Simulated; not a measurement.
CH7ClSiSn, SMILES [SiH3][CH2][SnH2][Cl]: vertical energies of changing the electron count, run with the DFT code, driven from Python.

The script, `ip.py`:
```python
'''Removing and adding an electron on CH7ClSiSn at fixed geometry.'''

import dft as az


def total_energy(molecule, charge=0, unpaired=0):
    calc = molecule.calculation().basis(gaussian='def2-SVPD').correlation('mp2')
    if charge:
        calc = calc.charge(charge)
    if unpaired:
        calc = calc.spin('collinear', total=unpaired)
    return calc.run(threads=1, backend='cpu').report['free_energy_ev']

geometry = (
    az.Crystal.molecule()
    .atom('Si', (-0.574, 1.4453, 0.2293))
    .atom('C', (-0.3452, -0.2517, 0.8325))
    .atom('Sn', (0.8232, -1.3184, -0.5986))
    .atom('Cl', (-0.2083, -1.4165, -2.6469))
    .atom('H', (-1.319, 1.4366, -1.0932))
    .atom('H', (-1.4401, 2.2435, 1.1906))
    .atom('H', (0.7003, 2.1669, 0.0549))
    .atom('H', (0.2221, -0.1979, 1.8032))
    .atom('H', (-1.314, -0.744, 0.9966))
    .atom('H', (2.3801, -0.4811, -0.7775))
    .atom('H', (1.1402, -2.9399, 0.0296))
)

# total-energy differences at one geometry
parent = total_energy(geometry, 0, 0)
cation = total_energy(geometry, 1, 1)
print(f'E(N)   = {parent:.5f} eV')
print(f'E(N-1) = {cation:.5f} eV  (1 unpaired)')
print(f'vertical ionisation energy {cation - parent:.3f} eV')
anion = total_energy(geometry, -1, 1)
print(f'E(N+1) = {anion:.5f} eV  (1 unpaired)')
print(f'vertical electron affinity {parent - anion:.3f} eV' + ('' if anion < parent else ' (unbound in this basis)'))
print(f'fundamental gap IP - EA = {cation + anion - 2 * parent:.3f} eV')
```

What does it cost to change the electron count at this fixed geometry?

At this unrelaxed geometry removing an electron costs 10.56 eV and an added one is unbound in this basis (by 0.99 eV).

What the script printed:

```console
$ python ip.py
E(N)   = -27320.71329 eV
E(N-1) = -27310.15419 eV  (1 unpaired)
vertical ionisation energy 10.559 eV
E(N+1) = -27319.72632 eV  (1 unpaired)
vertical electron affinity -0.987 eV (unbound in this basis)
fundamental gap IP - EA = 11.546 eV
```

Caveats:
- Total energies depend on the basis set; only differences at equal settings carry meaning.
- The geometry is a force-field or estimated start, not a minimum of this method, and the basis set is short of its limit. All parts are taken at fixed geometry, without zero-point energy. At an unrelaxed start these energies can be a whole eV from those at the minimum, and a small affinity can change sign.
- def2 sets replace the cores of elements past krypton by effective core potentials.
- A negative electron affinity means that the anion is unbound here; its size hangs on the basis and tends to about zero as the basis grows, and so does its part in any gap built on it.
- Timing: 53 s on 1 thread of AMD EPYC 9R45 96-Core Processor (Zen 5), on a shared host, peak memory 0.73 GiB.
